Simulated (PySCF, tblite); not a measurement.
# C4H11GaGe2: geometry, infrared bands and NMR shifts

What infrared bands and NMR shifts should C4H11GaGe2 (`C#[C][GaH][CH2][CH2][GeH2][GeH3]`) show?

The runs use tblite 0.8.0 and PySCF 2.14.0, with density-fitted response routines of our own; the level of theory stands in each step. All values are computed, except where a source is named. Atoms are numbered from 0 throughout.

## Step 1: The starting structure

18 atoms, charge 0, multiplicity 1; geometry from: force field or distance geometry start.

Bonds of the start (Å): C0–C1 1.21, C1–Ga2 1.95, Ga2–C3 2.16, C3–C4 1.51, C4–Ge5 1.95, Ge5–Ge6 2.39, C0–H7 1.08, Ga2–H8 1.54, C3–H9 1.11, C3–H10 1.09, C4–H11 1.12, C4–H12 1.10, Ge5–H13 1.55, Ge5–H14 1.55, Ge6–H15 1.56, Ge6–H16 1.55, Ge6–H17 1.56.

## Step 2: Optimising the geometry with GFN2-xTB

What the job is given:

```
{"job": {"kind": "relax", "xc": "GFN2-xTB", "basis": "xTB"}, "charge": 0, "multiplicity": 1}
C      4.098100    -0.454300     0.674900
C      3.161300    -0.556400    -0.078700
Ga     1.631500    -0.758500    -1.276800
C     -0.177300    -1.878300    -0.925600
C     -0.882900    -0.895400    -0.016400
Ge    -1.113500     0.731600    -1.064100
Ge    -2.118800     2.381700     0.343600
H      4.934500    -0.366100     1.352600
H      1.690600    -1.122800    -2.776700
H      0.205800    -2.769400    -0.376600
H     -0.718900    -2.112600    -1.836700
H     -0.220700    -0.640400     0.847600
H     -1.818500    -1.290300     0.415100
H     -2.045900     0.370000    -2.245600
H      0.277500     1.201000    -1.563900
H     -3.095700     1.634200     1.307900
H     -2.856900     3.481200    -0.458100
H     -0.958900     3.051000     1.136100
```

The run is started by

```console
$ OMP_NUM_THREADS=1 python probes_run.py task.json out
```

The driver reads the jobs from task.json and runs them one after another.

The program printed:

```text
step      E/eV     max force
  0    -518.60248    2.551
  1    -518.80008    1.575
  2    -518.92329    4.892
  3    -519.10633    1.761
  4    -519.20136    1.485
  5    -519.33968    0.927
  6    -519.41590    0.847
  7    -519.49381    0.830
  8    -519.52907    0.577
  9    -519.55251    0.329
 10    -519.56493    0.303
 11    -519.57279    0.258
 12    -519.57902    0.181
 13    -519.58537    0.186
 14    -519.59135    0.195
 15    -519.59659    0.173
 16    -519.60068    0.160
 17    -519.60380    0.136
 18    -519.60656    0.163
 19    -519.60960    0.191
 20    -519.61305    0.167
 21    -519.61626    0.126
 22    -519.61850    0.087
 23    -519.62011    0.124
 24    -519.62175    0.136
 25    -519.62346    0.107
 26    -519.62483    0.092
 27    -519.62570    0.063
 28    -519.62632    0.078
 29    -519.62692    0.084
 30    -519.62758    0.071
 31    -519.62820    0.069
 32    -519.62875    0.057
 33    -519.62923    0.058
 34    -519.62960    0.042
 35    -519.62984    0.034
 36    -519.63000    0.029
 37    -519.63016    0.037
 38    -519.63035    0.036
 39    -519.63058    0.040
 40    -519.63087    0.052
 41    -519.63127    0.066
 42    -519.63180    0.073
 43    -519.63232    0.056
 44    -519.63266    0.039
 45    -519.63287    0.041
 46    -519.63309    0.052
 47    -519.63347    0.072
 48    -519.63403    0.084
 49    -519.63455    0.064
 50    -519.63486    0.034
 51    -519.63504    0.036
 52    -519.63529    0.050
 53    -519.63573    0.064
 54    -519.63639    0.078
 55    -519.63709    0.080
 56    -519.63762    0.063
 57    -519.63803    0.062
 58    -519.63847    0.053
 59    -519.63889    0.054
 60    -519.63914    0.032
 61    -519.63926    0.028
 62    -519.63935    0.026
 63    -519.63947    0.036
 64    -519.63964    0.044
 65    -519.63982    0.038
 66    -519.64001    0.034
 67    -519.64018    0.029
 68    -519.64036    0.034
 69    -519.64054    0.033
 70    -519.64068    0.021
 71    -519.64079    0.021
 72    -519.64090    0.032
 73    -519.64103    0.044
 74    -519.64116    0.042
 75    -519.64125    0.022
 76    -519.64131    0.019
 77    -519.64136    0.019
 78    -519.64142    0.027
 79    -519.64154    0.037
 80    -519.64169    0.035
 81    -519.64182    0.023
 82    -519.64190    0.016
 83    -519.64193    0.015
 84    -519.64197    0.019
 85    -519.64202    0.024
 86    -519.64208    0.028
 87    -519.64216    0.030
 88    -519.64223    0.024
 89    -519.64228    0.018
 90    -519.64233    0.015
 91    -519.64237    0.018
 92    -519.64243    0.029
 93    -519.64253    0.035
 94    -519.64267    0.037
 95    -519.64279    0.026
 96    -519.64285    0.020
 97    -519.64289    0.021
 98    -519.64295    0.020
 99    -519.64304    0.033
100    -519.64320    0.038
101    -519.64336    0.036
102    -519.64345    0.024
103    -519.64349    0.018
104    -519.64352    0.027
105    -519.64357    0.028
106    -519.64365    0.038
107    -519.64371    0.030
108    -519.64373    0.013
109    -519.64375    0.013
110    -519.64378    0.029
111    -519.64383    0.048
112    -519.64392    0.060
113    -519.64405    0.064
114    -519.64419    0.054
115    -519.64432    0.032
116    -519.64440    0.016
117    -519.64443    0.019
118    -519.64447    0.027
119    -519.64452    0.019
120    -519.64459    0.020
121    -519.64466    0.019
122    -519.64472    0.014
123    -519.64475    0.015
124    -519.64478    0.017
125    -519.64483    0.021
126    -519.64490    0.026
127    -519.64497    0.023
128    -519.64503    0.014
129    -519.64505    0.013
130    -519.64507    0.012
131    -519.64510    0.011
132    -519.64512    0.011
133    -519.64516    0.017
134    -519.64521    0.022
135    -519.64527    0.024
136    -519.64532    0.017
137    -519.64536    0.017
138    -519.64541    0.018
139    -519.64548    0.021
140    -519.64556    0.025
141    -519.64567    0.034
142    -519.64580    0.043
143    -519.64597    0.040
144    -519.64615    0.034
145    -519.64635    0.038
146    -519.64657    0.046
147    -519.64685    0.067
148    -519.64714    0.065
149    -519.64741    0.040
150    -519.64758    0.037
151    -519.64771    0.043
152    -519.64785    0.042
153    -519.64807    0.029
154    -519.64820    0.030
155    -519.64830    0.022
156    -519.64835    0.016
157    -519.64842    0.032
158    -519.64852    0.023
159    -519.64868    0.028
160    -519.64877    0.021
161    -519.64884    0.014
162    -519.64889    0.040
163    -519.64895    0.025
164    -519.64902    0.023
165    -519.64909    0.022
166    -519.64916    0.020
167    -519.64922    0.023
168    -519.64929    0.016
169    -519.64938    0.044
170    -519.64946    0.023
171    -519.64955    0.027
172    -519.64961    0.017
173    -519.64966    0.022
174    -519.64972    0.019
175    -519.64980    0.016
176    -519.64985    0.016
177    -519.64993    0.019
178    -519.65002    0.021
179    -519.65012    0.026
180    -519.65022    0.029
181    -519.65032    0.030
182    -519.65045    0.027
183    -519.65064    0.032
184    -519.65088    0.055
185    -519.65122    0.045
186    -519.65174    0.045
187    -519.65261    0.059
188    -519.65333    0.062
189    -519.65458    0.082
190    -519.65530    0.080
191    -519.65608    0.065
192    -519.65669    0.080
193    -519.65731    0.139
194    -519.65778    0.046
195    -519.65817    0.056
196    -519.65857    0.057
197    -519.65883    0.094
198    -519.65918    0.097
199    -519.65951    0.057
200    -519.65977    0.066
201    -519.66012    0.051
202    -519.66060    0.065
203    -519.66142    0.115
204    -519.66204    0.166
205    -519.66242    0.090
206    -519.66294    0.166
207    -519.66346    0.123
208    -519.66389    0.082
209    -519.66458    0.133
210    -519.66483    0.042
211    -519.66512    0.038
212    -519.66533    0.105
213    -519.66549    0.054
214    -519.66567    0.024
215    -519.66581    0.049
216    -519.66591    0.049
217    -519.66607    0.042
218    -519.66626    0.024
219    -519.66646    0.029
220    -519.66664    0.027
221    -519.66677    0.025
222    -519.66688    0.047
223    -519.66698    0.022
224    -519.66709    0.049
225    -519.66719    0.024
226    -519.66730    0.025
227    -519.66741    0.023
228    -519.66755    0.022
229    -519.66769    0.023
230    -519.66780    0.024
231    -519.66789    0.019
232    -519.66796    0.026
233    -519.66802    0.028
234    -519.66808    0.034
235    -519.66814    0.025
236    -519.66822    0.019
237    -519.66832    0.020
238    -519.66843    0.024
239    -519.66856    0.031
240    -519.66874    0.028
241    -519.66898    0.040
242    -519.66926    0.042
243    -519.66950    0.033
244    -519.66968    0.027
245    -519.66982    0.024
246    -519.66998    0.025
247    -519.67016    0.048
248    -519.67034    0.053
249    -519.67054    0.051
250    -519.67075    0.028
251    -519.67094    0.030
252    -519.67108    0.026
253    -519.67117    0.021
254    -519.67125    0.027
255    -519.67137    0.029
256    -519.67151    0.059
257    -519.67166    0.046
258    -519.67175    0.035
259    -519.67182    0.020
260    -519.67187    0.019
261    -519.67194    0.023
262    -519.67203    0.026
263    -519.67213    0.029
264    -519.67224    0.027
265    -519.67239    0.032
266    -519.67260    0.044
267    -519.67306    0.066
268    -519.67363    0.086
269    -519.67440    0.095
270    -519.67417    0.110
271    -519.67576    0.095
272    -519.67654    0.115
273    -519.67763    0.053
274    -519.67864    0.140
275    -519.68031    0.095
276    -519.68095    0.106
277    -519.68192    0.065
278    -519.68270    0.065
279    -519.68422    0.116
280    -519.68512    0.064
281    -519.68605    0.072
282    -519.68707    0.086
283    -519.68794    0.088
284    -519.68903    0.077
285    -519.69042    0.066
286    -519.69219    0.070
287    -519.69283    0.098
288    -519.69337    0.067
289    -519.69370    0.053
290    -519.69382    0.088
291    -519.69406    0.038
292    -519.69425    0.035
293    -519.69436    0.022
294    -519.69443    0.029
295    -519.69448    0.037
296    -519.69453    0.032
297    -519.69457    0.021
298    -519.69459    0.011
299    -519.69461    0.010
```

The steps of the relaxation: (not every step is listed)

```
step  energy from step 0 (eV)  largest force (eV/Å)
   0                   0.0000                2.5507
   1                  -0.1976                1.5747
   2                  -0.3208                4.8922
   3                  -0.5038                1.7609
   4                  -0.5989                1.4853
   5                  -0.7372                0.9270
   6                  -0.8134                0.8474
   7                  -0.8913                0.8300
   8                  -0.9266                0.5769
  36                  -1.0275                0.0295
  64                  -1.0372                0.0441
  92                  -1.0399                0.0288
 120                  -1.0421                0.0202
 148                  -1.0447                0.0652
 176                  -1.0474                0.0158
 204                  -1.0596                0.1661
 232                  -1.0655                0.0260
 260                  -1.0694                0.0186
 288                  -1.0909                0.0666
 294                  -1.0919                0.0290
 295                  -1.0920                0.0368
 296                  -1.0920                0.0321
 297                  -1.0921                0.0210
 298                  -1.0921                0.0114
 299                  -1.0921                0.0095
```

Distances of close pairs at the start and the end, largest changes first:

```
   bond  before (Å)  after (Å)  change (Å)
 Ga2–C3       2.156      2.035      -0.121
Ge6–H15       1.563      1.498      -0.065
Ge6–H17       1.556      1.496      -0.060
Ge6–H16       1.548      1.503      -0.045
 C4–Ge5       1.949      1.991      +0.042
 Ga2–H8       1.545      1.579      +0.034
Ge5–H13       1.548      1.519      -0.029
  C0–H7       1.080      1.057      -0.023
```

The end geometry stands in the next job.

## Step 3: Vibrational analysis with GFN2-xTB

What the job is given:

```
{"job": {"kind": "ir", "xc": "GFN2-xTB", "basis": "xTB"}, "charge": 0, "multiplicity": 1}
C      2.348166     0.867110     0.927057
C      2.133125     0.021153     0.088922
Ga     1.657959    -1.313542    -1.283897
C     -0.165669    -2.209543    -1.166735
C     -1.049766    -1.309228    -0.300589
Ge    -1.143300     0.541499    -1.029468
Ge    -0.846321     2.312303     0.537949
H      2.576979     1.595018     1.658439
H      2.770303    -1.542179    -2.380842
H     -0.138307    -3.226344    -0.750962
H     -0.593024    -2.298400    -2.174873
H     -0.637476    -1.255817     0.712313
H     -2.060816    -1.719309    -0.211196
H     -2.419647     0.696544    -1.838903
H     -0.063213     0.612771    -2.117494
H     -0.588664     1.811740     1.926180
H     -2.066664     3.180877     0.656767
H      0.277576     3.241664     0.206156
```

The program printed:

```text
mode    cm-1     km/mol
  1      33.0      0.18
  2      42.2      0.03
  3      64.2      1.52
  4      75.5      0.52
  5      96.1      1.25
  6     139.9      0.85
  7     149.4      2.45
  8     163.3      4.46
  9     202.2     12.86
 10     253.8     12.33
 11     286.6     27.50
 12     322.0     87.53
 13     335.0     69.57
 14     412.7     42.09
 15     415.8     19.23
 16     430.6      3.46
 17     492.1      4.57
 18     536.3     98.41
 19     548.6    113.21
 20     595.0    136.56
 21     648.5    420.34
 22     661.3    312.48
 23     675.3    130.31
 24     677.4     43.07
 25     762.1    247.65
 26     804.3     93.24
 27     859.0    172.92
 28     863.2    157.82
 29     874.9     68.56
 30    1014.4      2.00
 31    1032.5     28.01
 32    1082.7      1.80
 33    1216.3      9.95
 34    1254.0      0.54
 35    1444.6      3.61
 36    1459.5      1.79
 37    1566.1    628.36
 38    1735.6    455.07
 39    1876.8    511.82
 40    1934.3    194.75
 41    2020.0    535.86
 42    2043.8    453.52
 43    2125.6     21.51
 44    2864.9     53.90
 45    2884.2     44.16
 46    2904.5     61.66
 47    2923.1     31.50
 48    3294.9      2.06
```

The strongest bands and the atoms that carry them (share of the mass-weighted mode):

```
cm⁻¹  km/mol                                   atoms
 648   420.3   H14 19 %, H13 17 %, H9 17 %, H10 14 %
 661   312.5                       H14 42 %, H7 12 %
 762   247.7  H14 18 %, H16 14 %, H15 13 %, H12 13 %
1566   628.4                                 H8 97 %
1736   455.1                                H14 90 %
1877   511.8                                H13 89 %
2020   535.9                      H16 46 %, H15 43 %
2044   453.5                      H17 68 %, H15 29 %
```

## Step 4: Nuclear shieldings: PBE0/pcSseg-1

Same as in step 3 but for these lines:

```diff
@@ -1,2 +1,2 @@
-{"job": {"kind": "ir", "xc": "GFN2-xTB", "basis": "xTB"}, "charge": 0, "multiplicity": 1}
+{"job": {"kind": "nmr", "xc": "PBE0", "basis": "pcSseg-1"}, "charge": 0, "multiplicity": 1}
 C      2.348166     0.867110     0.927057
```

With the program's defaults for keys left out, this is: GIAO PBE0/pcSseg-1 NMR shielding, non-relativistic, gas phase.

The program printed:

```text
coarse grid: 70160 points
cycle   1  E = -6235.9949366376  dE = -1.461e+00  |g| = 1.568e+00  |ddm| = 4.216e+00
cycle   2  E = -6235.8754171265  dE =  1.195e-01  |g| = 1.705e+00  |ddm| = 1.888e+00
cycle   3  E = -6236.1790142037  dE = -3.036e-01  |g| = 1.821e-01  |ddm| = 1.231e+00
cycle   4  E = -6236.1839931496  dE = -4.979e-03  |g| = 7.483e-02  |ddm| = 2.010e-01
cycle   5  E = -6236.1851063149  dE = -1.113e-03  |g| = 1.797e-02  |ddm| = 7.173e-02
cycle   6  E = -6236.1851721348  dE = -6.582e-05  |g| = 8.381e-03  |ddm| = 1.727e-02
cycle   7  E = -6236.1851882011  dE = -1.607e-05  |g| = 1.956e-03  |ddm| = 6.790e-03
cycle   8  E = -6236.1851890639  dE = -8.627e-07  |g| = 4.171e-04  |ddm| = 1.781e-03
final grid: 143296 points
cycle   9  E = -6236.1851916440  dE = -4.431e-08  |g| = 6.267e-04  |ddm| = 2.594e-03
cycle  10  E = -6236.1851914664  dE =  1.776e-07  |g| = 1.074e-03  |ddm| = 1.255e-03
cycle  11  E = -6236.1851917133  dE = -2.470e-07  |g| = 2.014e-04  |ddm| = 7.984e-04
cycle  12  E = -6236.1851917222  dE = -8.898e-09  |g| = 1.478e-05  |ddm| = 1.395e-04
cycle  13  E = -6236.1851917223  dE = -6.185e-11  |g| = 7.942e-06  |ddm| = 2.172e-05
converged SCF energy = -6236.1851917223

GIAO shielding tensors (ppm)
atom      isotropic    diamagn.    paramagn.     s11        s22        s33       span
  0 C       75.075     260.816    -185.742     -8.817      3.143    230.898    239.715
  1 C       83.850     266.880    -183.029    -17.058     -8.790    277.400    294.458
  2 Ga    1257.075    2635.636   -1378.561    971.042   1374.024   1426.159    455.116
  3 C      158.827     252.472     -93.645    132.129    168.938    175.415     43.286
  4 C      172.357     252.052     -79.695    160.681    172.438    183.952     23.271
  5 Ge    1502.030    2757.776   -1255.746   1336.379   1512.568   1657.144    320.764
  6 Ge    1667.035    2756.813   -1089.779   1626.864   1660.726   1713.514     86.650
  7 H       29.285      33.548      -4.263     23.248     26.616     37.992     14.744
  8 H       25.450      26.036      -0.586     19.541     20.198     36.611     17.070
  9 H       30.049      29.071       0.978     24.246     27.344     38.557     14.311
 10 H       29.972      30.162      -0.189     25.740     28.625     35.551      9.811
 11 H       29.827      33.919      -4.092     26.193     28.935     34.355      8.162
 12 H       29.941      31.186      -1.246     23.708     28.082     38.032     14.324
 13 H       27.302      30.339      -3.037     20.226     22.145     39.534     19.308
 14 H       28.657      31.145      -2.489     22.753     26.005     37.213     14.460
 15 H       28.380      31.095      -2.715     21.513     24.062     39.564     18.051
 16 H       28.361      29.567      -1.205     20.853     22.415     41.815     20.962
 17 H       28.276      30.471      -2.195     21.090     23.728     40.011     18.921
```

It took 87 s on 1 thread of Arm Neoverse V2, shared host; peak memory 1.2 GiB.

Shifts follow as δ = σ(reference) − σ, with reference shieldings (ppm) from runs at the same level and on the same kind of geometry: ¹H TMS 31.72, ¹³C TMS 186.9, ⁷³Ge GeMe4 1331. The references are single molecules in the gas phase. Atoms listed in one row are averaged.

```
        atoms                              environment  σ (ppm)  δ (ppm)
           C0                   terminal alkyne carbon     75.1    111.9
           C1                            alkyne carbon     83.9    103.1
           C3                     sp3 CH2 bonded to Ga    158.8     28.1
           C4                     sp3 CH2 bonded to Ge    172.4     14.6
           H8           hydrogen on a Ga bonded to 2 C    25.45     6.27
     H13, H14  hydrogen on a germanium bonded to C, Ge    27.98     3.74
H15, H16, H17     hydrogen on a germanium bonded to Ge    28.34     3.38
           H7     hydrogen on a terminal alkyne carbon    29.29     2.43
     H11, H12      hydrogen on an sp3 CH2 bonded to Ge    29.88     1.83
      H9, H10      hydrogen on an sp3 CH2 bonded to Ga    30.01     1.71
          Ga2                      Ga bonded to 2 C, H     1257        –
          Ge5           germanium bonded to C, Ge, 2 H     1502     -171
          Ge6              germanium bonded to Ge, 3 H     1667     -336
```

Charges from the same density, by scheme (e):

```
atoms  Mulliken    IAO  Hirshfeld  ESP fit
   C0     -0.24  -0.20      -0.09    -0.39
   C1     -0.25  -0.31      -0.20    -0.23
  Ga2      0.79   0.64       0.46     0.70
   C3     -0.57  -0.52      -0.18    -0.48
   C4     -0.45  -0.47      -0.15     0.13
  Ge5      0.10   0.37       0.25     0.13
  Ge6      0.01   0.21       0.20     0.07
```

Mayer bond orders: C0–C1 2.63, C1–Ga2 0.72, Ga2–C3 0.86, C3–C4 1.00, C4–Ge5 0.94, Ge5–Ge6 0.91.

Orbitals, density, ELF and potential are computed afterwards from the orbital file.

Frontier orbitals at PBE0/pcSseg-1, with the share of their density that lies nearest to each atom:

```
orbital  energy (eV)                                   lies on
   HOMO        -7.56                 C3 20 %; H8 15 %; C0 12 %
   LUMO        -1.65  Ga2 42 %; H8 13 %; C0, C1 about 9 % each
```

ELF in a plane through or near 4 of the atoms.

Values, 10 rows by 14 columns:
```
0.00 0.00 0.00 0.00 0.00 0.00 0.00 0.00 0.00 0.00 0.00 0.00 0.00 0.00
0.00 0.00 0.00 0.00 0.02 0.00 0.01 0.13 0.17 0.03 0.00 0.00 0.00 0.00
0.00 0.00 0.01 0.62 0.73 0.14 0.44 0.65 0.69 0.38 0.07 0.00 0.00 0.00
0.00 0.00 0.01 0.27 0.16 0.57 0.75 0.65 0.78 0.35 0.01 0.01 0.00 0.00
0.00 0.00 0.00 0.12 0.34 0.20 0.17 0.11 0.04 0.11 0.95 0.95 0.08 0.00
0.00 0.00 0.02 0.64 0.78 0.31 0.19 0.26 0.65 0.18 0.21 0.56 0.05 0.00
0.00 0.00 0.04 0.96 0.84 0.11 0.34 0.65 0.29 0.36 0.26 0.95 0.35 0.00
0.00 0.00 0.00 0.00 0.00 0.02 0.35 0.83 0.34 0.09 0.93 1.00 0.51 0.00
0.00 0.00 0.00 0.00 0.00 0.00 0.19 0.68 0.11 0.00 0.01 0.01 0.00 0.00
0.00 0.00 0.00 0.00 0.00 0.00 0.00 0.00 0.00 0.00 0.00 0.00 0.00 0.00
```
The map spans 12.1 Å across and 10.9 Å up, centred on the molecule. Atoms in the plane (x, y in Å): Ga2 (-1.7, 1.5), Ge5 (0.3, -1.2), H10 (-2.8, -0.8), H16 (3.4, -1.9).

On the surface of density 0.002 e/bohr³ the electrostatic potential runs from -0.89 V near C1 to 1.78 V near Ga2.

## Step 5: What came out

```
                                                              quantity                                   value
                             strongest single infrared mode (GFN2-xTB)                   1566 cm⁻¹, 628 km/mol
                                          zero-point energy (GFN2-xTB)                           70.2 kcal/mol
                                ¹³C shifts against TMS (PBE0/pcSseg-1)            111.9, 103.1, 28.1, 14.6 ppm
¹H shifts against TMS (PBE0/pcSseg-1, means over atoms taken as alike)  6.27, 3.74, 3.38, 2.43, 1.83, 1.71 ppm
                             ⁷³Ge shifts against GeMe4 (PBE0/pcSseg-1)                          -171, -336 ppm
                                      shieldings of Ga (PBE0/pcSseg-1)                          Ga2 1257.1 ppm
                                 surface potential, least and greatest                      -0.89 V and 1.78 V
```

In words: Relaxing lowered the energy by 1.092 eV in 299 steps; the close pair that moved most is Ga2–C3, from 2.156 to 2.035 Å. All 48 modes are real, so the xTB geometry is a minimum. The strongest single mode, at 1566 cm⁻¹, moves mainly H8. Unscaled tight-binding wavenumbers are off by several per cent, some by more. Its intensities can rank the bands wrongly. At PBE0/pcSseg-1: The largest span, 455 ppm, is at Ga2, where the paramagnetic term is -1379 ppm. By nearest atom (PBE0/pcSseg-1), the HOMO sits on C3 20 %; H8 15 % and the LUMO on Ga2 42 %; H8 13 %. Spin-orbit coupling is left out, which matters for shieldings and couplings at and beside the heavy atoms.
